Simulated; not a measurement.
# TiSi3O8: the cell at several levels of theory, part 2 of 3

The system is TiSi3O8, tetragonal host, a generated structure that needn't be the ground state.

Plane waves.

### 3 r2SCAN: cell and atoms

It starts from the cell of step 2.

Input file input.yaml:

```yaml
crystal:
  lattice:
    - [2.8960016645, 0.0, 0.0]
    - [0.0, 6.338995268, 0.0]
    - [0.0, 0.0, 7.5348786679]
  atoms:
    - { symbol: Si, position: [0.0, 0.7516417222, -0.0579315016] }
    - { symbol: Ti, position: [0.5, 0.0, 0.5852271273] }
    - { symbol: O, position: [0.5, 0.713634745, 0.6591911515] }
    - { symbol: O, position: [0.5, 0.7821615454, 0.0462201099] }
    - { symbol: O, position: [0.0, 0.0, 0.4419115561] }
    - { symbol: O, position: [0.0, 0.0, 0.8232486058] }
    - { symbol: Si, position: [0.0, 0.2483582778, -0.0579315016] }
    - { symbol: Si, position: [0.5, 0.5, 0.5355947301] }
    - { symbol: O, position: [0.5, 0.286365255, 0.6591911515] }
    - { symbol: O, position: [0.5, 0.2178384546, 0.0462201099] }
    - { symbol: O, position: [0.0, 0.5, 0.4247457438] }
    - { symbol: O, position: [0.0, 0.5, 0.8943127174] }
kpoints:
  mp_grid: { grid: [8, 4, 4] }
hamiltonian:
  xc: r2scan
scf:
  occupations: { method: fermi_dirac, width: 0.02 }
relax:
  f_tol: 0.005
  cell: {}
```

Output:

```text
Engine: dft, x86_64-unknown-linux-gnu
Pseudopotentials: kind: paw
Pseudopotential: Si, paw, valence charge 4, recommended cutoff 500 eV (meta_gga), Si.paw
Pseudopotential: Ti, paw, valence charge 12, recommended cutoff 500 eV (meta_gga), Ti.paw
Pseudopotential: O, paw, valence charge 6, recommended cutoff 500 eV (meta_gga), O.paw
Functional definition: r2SCAN
  parameter k0 = 0.174
  parameter k1 = 0.065
  parameter a1 = 4.9479
  exchange = r2scan_x(k0 = k0, k1 = k1, a1 = a1)
  correlation = r2scan_c
Crystal: 12 atoms, lattice volume = 138.323 Å³
Basis set: ecut = 500 eV, 3527 PW (Γ), exchange–correlation on 96×192×240 points (64 copies of the dense FFT grid, shifted against one another)
Bands: 48, of which v1, the nominal top of the filled ones, is band 36 counted from 1 (35 counted from 0)
Symmetry: 4 space group operations
Space group: Pmm2 (ITA 25), of the structure as read, at distance tolerance 5.2e-5 Å
k-points: 45 of 128 (time reversal used)
Non-local potential: Si, projectors of the file, l = 0: 2, l = 1: 2, l = 2: 2
Non-local potential: Ti, projectors of the file, l = 0: 3, l = 1: 2, l = 2: 3, l = 3: 1
Non-local potential: O, projectors of the file, l = 0: 2, l = 1: 2, l = 2: 1
PAW form: soft (Blöchl's): semilocal exchange-correlation on the pseudo side does not see the compensation charge
PAW frozen core: Si, regenerated for the run's functional (the file was generated under x = pbe(κ = 0.804, μ = 0.2195149727645171), c = pbe(β = 0.06672455060314922))
PAW frozen core: Ti, regenerated for the run's functional (the file was generated under x = pbe(κ = 0.804, μ = 0.2195149727645171), c = pbe(β = 0.06672455060314922))
PAW frozen core: O, regenerated for the run's functional (the file was generated under x = pbe(κ = 0.804, μ = 0.2195149727645171), c = pbe(β = 0.06672455060314922))
PAW one-centre angular grid: Si, 302 points (default); XC on 160 Gauss nodes
PAW one-centre angular grid: Ti, 590 points (default); XC on 160 Gauss nodes
PAW one-centre angular grid: O, 302 points (default); XC on 160 Gauss nodes
Initial density: superposition of atomic densities (neutral atoms: chi_scale 0, normalization atom), corrected by the library's trained network
Initial wavefunctions: pseudopotential atomic-orbital guess
Functional: x = r2scan, c = r2scan; τ floored in thin density (d = 2e-4 eV/Å³)
SCF iter   1: F=—  HF=-8982.750181 eV  |F-HF|=—  |Δ(HF+E_count)|=         —  Δρ=1.65e-2  dr2=5.62e-1  dr2_τ=9.10e-1  ethr=1.77e-3  ⟨swp⟩=6.8  Hψ=9753  notcnv=0  defer=15
preconditioner: auto → Resta (q_TF=auto, 2.447 Å⁻¹)  ε∞=3.8  [insulator: Δε(μ)=4.413 eV  Ē_g=14.963 eV  σ=0.020 eV  W_gap=1.00  n_scr=30 (ndim 8)  ℏωp=25.3 eV  f_vac=0.138  D(μ)=0.00/eV (n_scr^D=0)  ε∞_Penn≈3.8]
SCF iter   2: F=—  HF=-8982.972629 eV  |F-HF|=—  |Δ(HF+E_count)|=   2.22e-1  Δρ=1.03e-2  dr2=1.17e-1  dr2_τ=2.57e-2  ethr=7.81e-4  ⟨swp⟩=3.0  Hψ=4711  notcnv=0  defer=201
SCF iter   3: F=—  HF=-8982.957754 eV  |F-HF|=—  |Δ(HF+E_count)|=   1.49e-2  Δρ=4.28e-3  dr2=2.69e-2  dr2_τ=2.08e-3  ethr=1.62e-4  ⟨swp⟩=2.7  Hψ=3460  notcnv=0  defer=66
automatic band count: iteration 3 solves 45 bands in place of 48: the levels show a gap, and the empty bands left out lie too high to hold charge; the band table lists the bands solved (type scf.n_extra_bands for more)
SCF iter   4: F=—  HF=-8982.953812 eV  |F-HF|=—  |Δ(HF+E_count)|=   3.94e-3  Δρ=1.67e-3  dr2=4.65e-3  dr2_τ=4.35e-4  ethr=3.73e-5  ⟨swp⟩=2.3  Hψ=2773  notcnv=0  defer=66
SCF iter   5: F=—  HF=-8982.952950 eV  |F-HF|=—  |Δ(HF+E_count)|=   8.62e-4  Δρ=4.26e-4  dr2=3.00e-4  dr2_τ=2.92e-5  ethr=6.45e-6  ⟨swp⟩=2.2  Hψ=3461  notcnv=0  defer=112
SCF iter   6: F=—  HF=-8982.953064 eV  |F-HF|=—  |Δ(HF+E_count)|=   1.14e-4  Δρ=1.72e-4  dr2=4.90e-5  dr2_τ=3.69e-6  ethr=4.17e-7  ⟨swp⟩=2.2  Hψ=2970  notcnv=0  defer=22
automatic band count: iteration 6 solves 43 bands in place of 45: the levels show a gap, and the empty bands left out lie too high to hold charge; the band table lists the bands solved (type scf.n_extra_bands for more)
SCF iter   7: F=—  HF=-8982.953216 eV  |F-HF|=—  |Δ(HF+E_count)|=   1.51e-4  Δρ=7.24e-5  dr2=7.36e-6  dr2_τ=8.63e-7  ethr=6.80e-8  ⟨swp⟩=2.0  Hψ=2967  notcnv=0  defer=22
SCF iter   8: F=—  HF=-8982.953216 eV  |F-HF|=—  |Δ(HF+E_count)|=   7.63e-7  Δρ=2.31e-5  dr2=8.81e-7  dr2_τ=9.05e-8  ethr=1.02e-8  ⟨swp⟩=2.0  Hψ=3142  notcnv=0  defer=22
SCF iter   9: F=—  HF=-8982.953217 eV  |F-HF|=—  |Δ(HF+E_count)|=   4.62e-7  Δρ=1.10e-5  dr2=2.07e-7  dr2_τ=1.50e-8  ethr=1.22e-9  ⟨swp⟩=2.0  Hψ=3159  notcnv=0  defer=22
SCF iter  10: F=-8982.953217 eV  HF=-8982.953217 eV  |F-HF|=4.84e-9  |Δ(HF+E_count)|=   1.36e-8  Δρ=3.72e-6  dr2=2.29e-8  dr2_τ=2.00e-9  ethr=1.39e-10  ⟨swp⟩=4.3  Hψ=6765  notcnv=0
SCF 1 converged in 10 iterations: F = -8982.953217 eV  dr2 = 2.29e-8
relax step   1: F+E_penalty+E_count = -8982.95321685 eV  Δ(F+E_penalty+E_count) = +0.000e0 eV  max|allowed force component| = 4.980e-1 eV/Å  Δτ_max = 0.0000 Å  P = -5.700 GPa  Ω = 138.323 Å³  (10 SCF iters, dr2 threshold 1.00e-7 eV, accepted)
[... from here on, the SCF cycles and remarks between the steps are left out ...]
relax step   2: F+E_penalty+E_count = -8983.04160092 eV  Δ(F+E_penalty+E_count) = -8.838e-2 eV  max|allowed force component| = 2.805e-1 eV/Å  Δτ_max = 0.0698 Å  P = -2.678 GPa  Ω = 132.151 Å³  energy of the carried Pulay correction = +3.178e-3 eV  (8 SCF iters, dr2 threshold 1.20e-6 eV, accepted)
relax step   3: F+E_penalty+E_count = -8983.09185683 eV  Δ(F+E_penalty+E_count) = -5.026e-2 eV  max|allowed force component| = 1.684e-1 eV/Å  Δτ_max = 0.1142 Å  P = +1.462 GPa  Ω = 124.157 Å³  energy of the carried Pulay correction = +7.517e-3 eV  (8 SCF iters, dr2 threshold 1.20e-6 eV, accepted)
relax step   4: F+E_penalty+E_count = -8983.09630582 eV  Δ(F+E_penalty+E_count) = -4.449e-3 eV  max|allowed force component| = 9.828e-2 eV/Å  Δτ_max = 0.0100 Å  P = +0.732 GPa  Ω = 124.325 Å³  energy of the carried Pulay correction = +7.422e-3 eV  (6 SCF iters, dr2 threshold 1.20e-6 eV, accepted)
relax step   5: F+E_penalty+E_count = -8983.09383782 eV  Δ(F+E_penalty+E_count) = +2.468e-3 eV  max|allowed force component| = 2.206e-1 eV/Å  Δτ_max = 0.0274 Å  P = +0.959 GPa  Ω = 124.483 Å³  energy of the carried Pulay correction = +7.335e-3 eV  (7 SCF iters, dr2 threshold 1.20e-6 eV, rejected (line search))
relax step   6: F+E_penalty+E_count = -8983.09978135 eV  Δ(F+E_penalty+E_count) = -3.476e-3 eV  max|allowed force component| = 2.923e-2 eV/Å  Δτ_max = 0.0134 Å  P = +0.029 GPa  Ω = 124.540 Å³  energy of the carried Pulay correction = +7.303e-3 eV  (12 SCF iters, accepted)
relax step   7: F+E_penalty+E_count = -8983.10036647 eV  Δ(F+E_penalty+E_count) = -5.851e-4 eV  max|allowed force component| = 1.110e-1 eV/Å  Δτ_max = 0.0162 Å  P = +0.048 GPa  Ω = 124.242 Å³  energy of the carried Pulay correction = +7.469e-3 eV  (8 SCF iters, dr2 threshold 5.34e-8 eV, accepted)
relax step   8: F+E_penalty+E_count = -8983.10097175 eV  Δ(F+E_penalty+E_count) = -6.053e-4 eV  max|allowed force component| = 2.641e-2 eV/Å  Δτ_max = 0.0133 Å  P = +0.137 GPa  Ω = 123.543 Å³  energy of the carried Pulay correction = +7.861e-3 eV  (6 SCF iters, dr2 threshold 7.70e-7 eV, accepted)
relax step   9: F+E_penalty+E_count = -8983.10099524 eV  Δ(F+E_penalty+E_count) = -2.349e-5 eV  max|allowed force component| = 3.876e-3 eV/Å  Δτ_max = 0.0096 Å  P = -0.005 GPa  Ω = 124.041 Å³  energy of the carried Pulay correction = +7.581e-3 eV  (7 SCF iters, dr2 threshold 6.81e-8 eV, accepted)
relax step  10: F+E_penalty+E_count = -8983.09124077 eV  Δ(F+E_penalty+E_count) = +9.754e-3 eV  max|allowed force component| = 4.387e-3 eV/Å  Δτ_max = 0.0000 Å  P = +0.041 GPa  Ω = 124.041 Å³  stress off target by 5.76e-2 GPa  SCF on the basis re-selected at this cell (its energy is not comparable with the rows above)  (7 SCF iters)
relax step  11: F+E_penalty+E_count = -8983.09119258 eV  Δ(F+E_penalty+E_count) = +4.819e-5 eV  max|allowed force component| = 8.206e-3 eV/Å  Δτ_max = 0.0017 Å  P = -0.015 GPa  Ω = 124.144 Å³  energy of the carried Pulay correction = -5.860e-5 eV  (7 SCF iters, dr2 threshold 8.29e-9 eV, accepted)
relax step  12: F+E_penalty+E_count = -8983.09119200 eV  Δ(F+E_penalty+E_count) = +5.876e-7 eV  max|allowed force component| = 8.351e-3 eV/Å  Δτ_max = 0.0009 Å  P = +0.006 GPa  Ω = 124.150 Å³  energy of the carried Pulay correction = -6.231e-5 eV  (6 SCF iters, dr2 threshold 4.21e-9 eV, accepted)
relax step  13: F+E_penalty+E_count = -8983.09119788 eV  Δ(F+E_penalty+E_count) = -5.880e-6 eV  max|allowed force component| = 1.493e-3 eV/Å  Δτ_max = 0.0002 Å  P = -0.000 GPa  Ω = 124.144 Å³  energy of the carried Pulay correction = -5.873e-5 eV  (6 SCF iters, dr2 threshold 4.36e-9 eV, accepted)
relax step  14: F+E_penalty+E_count = -8983.09125238 eV  Δ(F+E_penalty+E_count) = -5.450e-5 eV  max|allowed force component| = 1.498e-3 eV/Å  Δτ_max = 0.0000 Å  P = -0.001 GPa  Ω = 124.144 Å³  stress off target by 2.53e-3 GPa  SCF on the basis re-selected at this cell (its energy is not comparable with the rows above)  (5 SCF iters)
basis re-selected at this cell: Δ(F+E_penalty+E_count) = -5.450e-5 eV, ΔP = -0.000 GPa vs the last step (what re-selecting the basis moved, of the pressure what is left beyond the Pulay correction that the steps carried, after the strain that the cell walked since its last selection, with what the two solves' SCF thresholds leave and, on support functions, any second-order correction that the steps lacked; it is no measure of the basis error at this ecutwfc). This SCF's stress stands 2.53e-3 GPa from its target on what of the cell is left free (relax.cell.stress_tol is 5.00e-2 GPa) and its largest allowed force component is 1.50e-3 eV/Å (relax.f_tol is 5.00e-3 eV/Å): within both
SCF converged after 5 iterations
Free energy (F): -8983.091252 eV
Harris-Foulkes:  -8983.091252 eV  (|F-HF|=1.27e-11)
Internal energy: -8983.091252 eV  (E = F + TS)
E sigma→0 (E₀):  -8983.091252 eV
Fermi energy:    7.897431 eV
--- Per-component energies (eV) ---
  E_band       = -354.972902
  E_kinetic    = 1841.533655
  E_local      = -4625.708534  (includes V_loc(G=0)·N_el)
  E_nonlocal   = 448.455385
  E_hartree    = 1768.677851
  E_xc         = -842.446085
  E_vxc        = -1141.542595  (∫ρ·V_xc dr)
  E_paw        = -3898.432166  (= ΣΔE_a)
  E_vpaw       = -487.019985  (= ΣTr[D̂ρ^β])
  E_aug_tail   = 0.008318  (compensation charges beyond the density's cutoff)
  E_vtau       = 71.945094  (kinetic-family band-sum trace: ∫τ·v_τ [+ j·A + Jᵃ·Aᵃ] dr)
  E_ewald      = -3674.441392
  E_core_change = -0.738283  (= ΣΔE_core)
  E_smearing   = -0.000000  (= −TS)
  E_closure    = -0.000000  (closes the sum)
  Σ components = -8983.091252   (vs F -8983.091252, Δ=0.00e0)
--- Forces (eV/Å), atoms counted from 1 ---
  atom   1  Si    -0.00000000    -0.00044105     0.00057755
  atom   2  Ti     0.00000000     0.00000000    -0.00050497
  atom   3  O      0.00000000    -0.00056550     0.00012273
  atom   4  O      0.00000000     0.00055602     0.00014741
  atom   5  O      0.00000000     0.00000000     0.00065400
  atom   6  O      0.00000000     0.00000000    -0.00037171
  atom   7  Si     0.00000000     0.00044105     0.00057755
  atom   8  Si     0.00000000     0.00000000     0.00004423
  atom   9  O      0.00000000     0.00056550     0.00012273
  atom  10  O      0.00000000    -0.00055602     0.00014741
  atom  11  O      0.00000000     0.00000000    -0.00000543
  atom  12  O      0.00000000     0.00000000    -0.00149705
  max |Σ_I F_I| component: 1.44e-5 eV/Å
--- Stress (GPa, compression-positive) ---
       -0.002525       0.000000       0.000000
        0.000000       0.002272       0.000000
        0.000000       0.000000      -0.001890
  P = ⅓ Tr σ = -0.0007 GPa (-0.007 kbar)
--- Band table (eV; the first three rows and the last of 45) ---
  k-point 0: bands = ["-52.2502", "-27.5927", "-27.5040", "-27.2938", "-15.2226", "-14.2600", "-13.7928", "-13.4525", "-12.7628", "-12.1991", "-12.0756", "-11.4195", "-2.3264", "-0.4408", "-0.3415", "0.7663", "0.8646", "1.2002", "1.2900", "1.4470", "1.5773", "2.2584", "2.6716", "2.7270", "3.1638", "3.2201", "4.0548", "4.2593", "4.4764", "4.7155", "4.7985", "4.8785", "5.0635", "5.0812", "5.1635", "5.6996", "10.2307", "10.4527", "11.1213", "11.2204", "12.6382", "13.4499", "13.4520", "14.0368", "14.1761", "15.4931", "16.3105", "17.3609"]
[... 3 lines left out ...]
--- Relaxed structure (12 steps of the walk, 11 accepted, 2 SCFs on fresh bases) ---
  F+E_penalty+E_count = -8983.09125238 eV   max|allowed force component| = 1.498e-3 eV/Å   (the final SCF, on the basis selected at the relaxed cell)
  cell:  # Å, volume = 124.1440 Å³
    - [2.885795699161026, 0.0, 0.0]
    - [0.0, 6.26170668058961, 0.0]
    - [0.0, 0.0, 6.870166435432439]
  atoms:
    - { symbol: Si, position: [1.8322980601974428e-34, 0.7516897081786575, -0.03876068796447545] }
    - { symbol: Ti, position: [0.5, 2.0488796686960925e-21, 0.571141531151336] }
    - { symbol: O, position: [0.5, 0.7127979922329516, 0.6499712822365744] }
    - { symbol: O, position: [0.5, 0.7812294167899204, 0.07195201265244608] }
    - { symbol: O, position: [1.8322980601974428e-34, 2.0488796686960925e-21, 0.41551371709019225] }
    - { symbol: O, position: [1.8322980601974428e-34, 2.0488796686960925e-21, 0.8317960324606756] }
    - { symbol: Si, position: [1.9154268946865519e-34, 0.2483102918213425, -0.03876068796447545] }
    - { symbol: Si, position: [0.5, 0.5, 0.5145176201166385] }
    - { symbol: O, position: [0.5, 0.2872020077670483, 0.6499712822365744] }
    - { symbol: O, position: [0.5, 0.21877058321007953, 0.07195201265244608] }
    - { symbol: O, position: [1.8322980601974428e-34, 0.5, 0.39535756052900206] }
    - { symbol: O, position: [1.8322980601974428e-34, 0.5, 0.9053483249030663] }
```

Wall time 27 s (1 × NVIDIA H100 80GB HBM3 with 2 threads of AMD EPYC 7R13 (Zen 3), shared host); peak host memory 1.3 GiB.

Ionic steps:

| step | energy change (meV/atom) | largest force (eV/Å) | pressure (GPa) | volume (Å³/atom) |
| --- | --- | --- | --- | --- |
| 1 | 0.0 | 0.4980 | -5.70 | 11.527 |
| 2 | -7.4 | 0.2805 | -2.68 | 11.013 |
| 3 | -11.6 | 0.1684 | 1.46 | 10.346 |
| 4 | -11.9 | 0.0983 | 0.73 | 10.360 |
| 5* | -11.7 | 0.2206 | 0.96 | 10.374 |
| 6 | -12.2 | 0.0292 | 0.03 | 10.378 |
| 7 | -12.3 | 0.1110 | 0.05 | 10.354 |
| 8 | -12.3 | 0.0264 | 0.14 | 10.295 |
| 9 | -12.3 | 0.0039 | -0.01 | 10.337 |
| 10 | -11.5 | 0.0044 | 0.04 | 10.337 |
| 11 | -11.5 | 0.0082 | -0.01 | 10.345 |
| 12 | -11.5 | 0.0084 | 0.01 | 10.346 |
| 13 | -11.5 | 0.0015 | 0.00 | 10.345 |
| 14 | -11.5 | 0.0015 | 0.00 | 10.345 |

A star marks a trial step that the optimiser took back.

Step 10 solves the same cell on a plane-wave basis chosen anew, so the energy can jump there without a move.

The table lists every geometry solved, with passes on a fresh basis, whose energies don't compare exactly with the rows above.

```
                       before   after    change
                a (Å)   2.896   2.886   -0.35 %
                b (Å)   6.339   6.262   -1.22 %
                c (Å)   7.535   6.870   -8.82 %
     volume (Å³/atom)  11.527  10.345  -10.25 %
shortest distance (Å)   1.635   1.622   -0.80 %
          space group    Pmm2    Pmm2      same
```

(Continued in part 3 of 3.)
